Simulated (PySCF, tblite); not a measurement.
# C₂H₁₂GeN₂, an adsorbate on a surface model (Ge site with back bonds C, [H], [H]): infrared bands, interaction energy, NMR shifts and spin-spin couplings

Wanted: the infrared bands, interaction energy, NMR shifts and spin-spin couplings for `[CH3][GeH2][CH3]` with `NN`.

Computed with tblite 0.8.0 and PySCF 2.14.0; each step states its level. No surroundings beyond the atoms listed, unless a continuum is named. Atoms count from 0, parts from 1.

## 1. Starting point

17 atoms, charge 0, multiplicity 1; geometry: rigid parts in contact. Parts: 1 = atoms 0–10, `[CH3][GeH2][CH3]`, charge 0; 2 = atoms 11–16, `NN`, charge 0.

## 2. Docking the parts with GFN2-xTB

The job: settings as JSON, then the geometry in Å.

```
{"job": {"kind": "dock", "xc": "GFN2-xTB", "basis": "xTB"}, "charge": 0, "multiplicity": 1, "parts": [{"atoms": "0-10", "charge": 0, "multiplicity": 1}, {"atoms": "11-16", "charge": 0, "multiplicity": 1}]}
Ge     0.014894     0.712504    -0.276378
C      1.614405    -0.388229     0.044871
C     -1.626977    -0.259358     0.206250
H     -0.041497     1.128174    -1.722664
H      0.103811     1.992018     0.512173
H      2.522910     0.145529    -0.218963
H      1.679581    -0.669240     1.093007
H      1.574177    -1.299899    -0.545972
H     -1.717205    -1.171602    -0.378213
H     -2.512075     0.344476     0.027978
H     -1.612023    -0.534373     1.257912
N     -2.321049     2.696790     0.760383
N     -2.708700     2.978071    -0.582046
H     -3.101386     2.736599     1.418830
H     -1.635608     3.393603     1.037134
H     -3.103691     2.128576    -0.974916
H     -3.409774     3.718373    -0.648901
```

Method: GFN2-xTB search for minima from random contacts, gas phase.

On the command line:

```sh
$ OMP_NUM_THREADS=1 python cluster_run.py task.json out
```

One launch serves the whole session: the jobs run in the order shown.

Log:

```text
step      E/eV     max force
  0    -492.10305    0.463
  1    -492.10763    0.253
  2    -492.11193    0.184
  3    -492.11369    0.184
  4    -492.11845    0.250
  5    -492.12150    0.221
  6    -492.12478    0.152
  7    -492.12746    0.136
  8    -492.13006    0.135
  9    -492.13220    0.121
 10    -492.13372    0.088
 11    -492.13484    0.079
 12    -492.13608    0.096
 13    -492.13768    0.120
 14    -492.13958    0.132
 15    -492.14136    0.109
 16    -492.14280    0.088
 17    -492.14416    0.090
 18    -492.14566    0.093
 19    -492.14712    0.104
 20    -492.14846    0.098
 21    -492.14973    0.106
 22    -492.15109    0.115
 23    -492.15246    0.093
 24    -492.15358    0.080
 25    -492.15434    0.055
 26    -492.15493    0.080
 27    -492.15545    0.082
 28    -492.15585    0.051
 29    -492.15614    0.041
 30    -492.15640    0.047
 31    -492.15669    0.071
 32    -492.15703    0.071
 33    -492.15737    0.047
 34    -492.15770    0.044
 35    -492.15805    0.067
 36    -492.15848    0.091
 37    -492.15897    0.090
 38    -492.15947    0.063
 39    -492.15993    0.057
 40    -492.16038    0.064
 41    -492.16086    0.071
 42    -492.16136    0.063
 43    -492.16188    0.059
 44    -492.16246    0.057
 45    -492.16310    0.076
 46    -492.16377    0.074
 47    -492.16445    0.066
 48    -492.16518    0.063
 49    -492.16611    0.105
 50    -492.16719    0.129
 51    -492.16807    0.094
 52    -492.16858    0.060
 53    -492.16892    0.048
 54    -492.16934    0.064
 55    -492.16990    0.079
 56    -492.17047    0.052
 57    -492.17088    0.046
 58    -492.17113    0.047
 59    -492.17140    0.063
 60    -492.17176    0.059
 61    -492.17228    0.086
 62    -492.17291    0.101
 63    -492.17391    0.093
 64    -492.17512    0.099
 65    -492.17645    0.085
 66    -492.17780    0.103
 67    -492.17953    0.116
 68    -492.18202    0.160
 69    -492.18477    0.149
 70    -492.18667    0.097
 71    -492.18688    0.150
 72    -492.18869    0.095
 73    -492.18956    0.077
 74    -492.19108    0.059
 75    -492.19145    0.053
 76    -492.19173    0.043
 77    -492.19200    0.038
 78    -492.19237    0.038
 79    -492.19272    0.038
 80    -492.19293    0.030
 81    -492.19307    0.027
 82    -492.19318    0.023
 83    -492.19334    0.032
 84    -492.19354    0.037
 85    -492.19372    0.029
 86    -492.19391    0.035
 87    -492.19414    0.040
 88    -492.19448    0.047
 89    -492.19496    0.062
 90    -492.19552    0.057
 91    -492.19609    0.065
 92    -492.19670    0.066
 93    -492.19750    0.087
 94    -492.19873    0.132
 95    -492.20020    0.138
 96    -492.20146    0.107
 97    -492.20280    0.073
 98    -492.20377    0.071
 99    -492.20461    0.098
100    -492.20585    0.105
101    -492.20715    0.061
102    -492.20788    0.047
103    -492.20819    0.066
104    -492.20849    0.079
105    -492.20906    0.075
106    -492.20989    0.080
107    -492.21056    0.077
108    -492.21101    0.048
109    -492.21135    0.045
110    -492.21168    0.047
111    -492.21197    0.044
112    -492.21220    0.042
113    -492.21237    0.029
114    -492.21252    0.028
115    -492.21265    0.027
116    -492.21278    0.033
117    -492.21290    0.027
118    -492.21300    0.019
119    -492.21309    0.020
120    -492.21318    0.022
121    -492.21333    0.028
122    -492.21352    0.029
123    -492.21374    0.032
124    -492.21397    0.041
125    -492.21422    0.042
126    -492.21451    0.043
127    -492.21481    0.044
128    -492.21505    0.041
129    -492.21522    0.029
130    -492.21538    0.035
131    -492.21557    0.042
132    -492.21580    0.046
133    -492.21603    0.037
134    -492.21622    0.038
135    -492.21648    0.048
136    -492.21675    0.056
137    -492.21720    0.056
138    -492.21760    0.065
139    -492.21807    0.046
140    -492.21554    0.256
141    -492.21854    0.039
142    -492.21876    0.037
143    -492.21924    0.082
144    -492.21945    0.036
145    -492.21960    0.026
146    -492.21985    0.031
147    -492.21995    0.031
148    -492.22008    0.027
149    -492.22022    0.028
150    -492.22034    0.040
151    -492.22050    0.040
152    -492.22072    0.039
153    -492.22093    0.043
154    -492.22107    0.037
155    -492.22128    0.034
156    -492.22148    0.041
157    -492.22168    0.038
158    -492.22190    0.037
159    -492.22214    0.037
160    -492.22245    0.036
161    -492.22278    0.058
162    -492.22324    0.078
163    -492.22378    0.072
164    -492.22445    0.088
165    -492.22503    0.061
166    -492.22570    0.062
167    -492.22629    0.074
168    -492.22681    0.059
169    -492.22716    0.059
170    -492.22744    0.051
171    -492.22764    0.050
172    -492.22787    0.043
173    -492.22814    0.045
174    -492.22845    0.044
175    -492.22877    0.039
176    -492.22907    0.050
177    -492.22941    0.046
178    -492.22973    0.078
179    -492.23020    0.061
180    -492.23070    0.049
181    -492.23119    0.045
182    -492.23149    0.069
183    -492.23202    0.066
184    -492.23254    0.073
185    -492.23288    0.072
186    -492.23286    0.103
187    -492.23339    0.032
188    -492.23353    0.029
189    -492.23388    0.043
190    -492.23400    0.026
191    -492.23407    0.021
192    -492.23419    0.018
193    -492.23426    0.018
194    -492.23434    0.017
195    -492.23438    0.015
196    -492.23442    0.014

distinct minima (kcal/mol above the lowest): 0.00 0.51 1.51 1.96
binding energy -3.770 kcal/mol
```

Wall time 3.5 s (1 thread of Intel Xeon 6975P-C, shared host).

Step by step:

```csv
step,energy from step 0 (eV),largest force (eV/Å)
0,0.0000,0.4624
8,-0.0270,0.1347
16,-0.0398,0.0878
24,-0.0505,0.0801
32,-0.0540,0.0714
40,-0.0573,0.0636
48,-0.0621,0.0628
56,-0.0674,0.0522
64,-0.0721,0.0991
72,-0.0856,0.0949
80,-0.0899,0.0303
88,-0.0914,0.0474
96,-0.0984,0.1070
104,-0.1054,0.0785
112,-0.1091,0.0414
120,-0.1101,0.0220
128,-0.1120,0.0415
136,-0.1137,0.0563
144,-0.1164,0.0360
152,-0.1177,0.0391
160,-0.1194,0.0359
168,-0.1238,0.0591
176,-0.1260,0.0504
184,-0.1295,0.0732
192,-0.1311,0.0180
196,-0.1314,0.0141
```

Close pairs (by a distance rule), those that changed most:

```csv
bond,before (Å),after (Å),change (Å)
Ge0–C1,1.968,1.979,+0.011
Ge0–H3,1.506,1.497,-0.009
Ge0–H4,1.506,1.500,-0.005
Ge0–C2,1.968,1.973,+0.005
C2–H9,1.086,1.084,-0.002
N11–N12,1.425,1.427,+0.002
N12–H16,1.022,1.020,-0.001
N11–H13,1.022,1.021,-0.001
```

Contacts between the parts in the structure taken on (a selection, picked against the atoms' radii; other short pairs can be missing):

```
    atoms  distance (Å)  kind (by distance and angle)  angle (°)
Ge0···N11          2.98                   tetrel bond        172
```

Minima and a leading contact of each: 0.00 kcal/mol, Ge0···N11 2.98 Å (tetrel bond); 0.51 kcal/mol, Ge0···H16 2.94 Å (inside the van der Waals sum); 1.51 kcal/mol, Ge0···N12 3.51 Å (inside the van der Waals sum); 1.96 kcal/mol, H5···N12 2.34 Å (weak hydrogen bond).

## 3. Harmonic vibrations: GFN2-xTB

The job: settings as JSON, then the geometry in Å.

```
{"job": {"kind": "ir", "xc": "GFN2-xTB", "basis": "xTB"}, "charge": 0, "multiplicity": 1, "parts": [{"atoms": "0-10", "charge": 0, "multiplicity": 1}, {"atoms": "11-16", "charge": 0, "multiplicity": 1}]}
Ge    -0.036877     0.796988     0.125277
C      1.519113    -0.403145    -0.106635
C     -1.616525    -0.352467     0.400067
H     -0.164198     1.652532    -1.096017
H      0.217784     1.671998     1.317290
H      2.431536     0.155881    -0.295932
H      1.678928    -1.009317     0.781934
H      1.366656    -1.079561    -0.944661
H     -1.682075    -1.088618    -0.397412
H     -2.544947     0.206206     0.420690
H     -1.528178    -0.889646     1.341061
N     -2.100428     2.928122     0.408440
N     -2.819821     3.059408    -0.816956
H     -2.694409     2.654914     1.192515
H     -1.690705     3.832344     0.626205
H     -2.833569     2.149187    -1.268426
H     -3.782493     3.367187    -0.676955
```

With the program's defaults for keys left out, this is: GFN2-xTB harmonic vibrations, gas phase.

Log:

```text
mode    cm-1     km/mol
  1      48.0      4.88
  2      51.0      2.13
  3      77.7      6.98
  4     100.0      5.82
  5     105.6     31.45
  6     116.0     10.36
  7     136.5      1.22
  8     142.0      4.58
  9     181.9      4.54
 10     331.6     28.16
 11     421.7     33.49
 12     565.9     36.19
 13     591.3     89.26
 14     605.8      3.53
 15     640.4     52.08
 16     793.8    241.52
 17     805.7    178.88
 18     806.7    208.29
 19     832.8      4.99
 20     841.8     71.84
 21     913.2    106.88
 22    1006.7    169.06
 23    1143.2      1.98
 24    1211.6     15.70
 25    1245.4     10.82
 26    1333.1      1.69
 27    1343.1      3.36
 28    1473.7      0.07
 29    1476.3      0.04
 30    1479.1      0.06
 31    1482.5      0.09
 32    1540.3     22.32
 33    1565.6     20.78
 34    1972.9    310.94
 35    2042.0    515.85
 36    3006.7     15.43
 37    3010.6     14.73
 38    3011.8     74.65
 39    3015.2     45.81
 40    3021.6     30.39
 41    3050.6     40.33
 42    3268.4     44.50
 43    3289.1     16.08
 44    3365.7      4.27
 45    3369.4      4.71
```

Wall time 0.52 s (1 thread of Intel Xeon 6975P-C, shared host); peak memory 0.19 GiB.

The strongest bands and the atoms that carry them:

```
cm⁻¹  km/mol                                atoms
 794   241.5   H5 19 %, H3 19 %, H4 18 %, H9 12 %
 806   178.9  H8 24 %, H10 17 %, H7 14 %, C2 11 %
 807   208.3  H9 26 %, H5 12 %, H10 12 %, C2 10 %
1007   169.1         H14 36 %, H15 31 %, H13 13 %
1973   310.9                     H4 72 %, H3 27 %
2042   515.9                     H3 72 %, H4 27 %
```

Strongest bands of the parts alone (cm⁻¹, km/mol): part 1: 803 (241), 1944 (315), 1999 (576); part 2: 911 (105), 994 (136), 3253 (65). Tight-binding stretches of bonds to Ge, As and heavier atoms can be hundreds of cm⁻¹ off.

On forming the cluster at 298.15 K and 1 atm (harmonic, kcal/mol): zero-point energy +0.99, all enthalpy terms beyond the electronic energy +1.45, −TΔS +8.61.

(Part 1 of 4 ends here.)
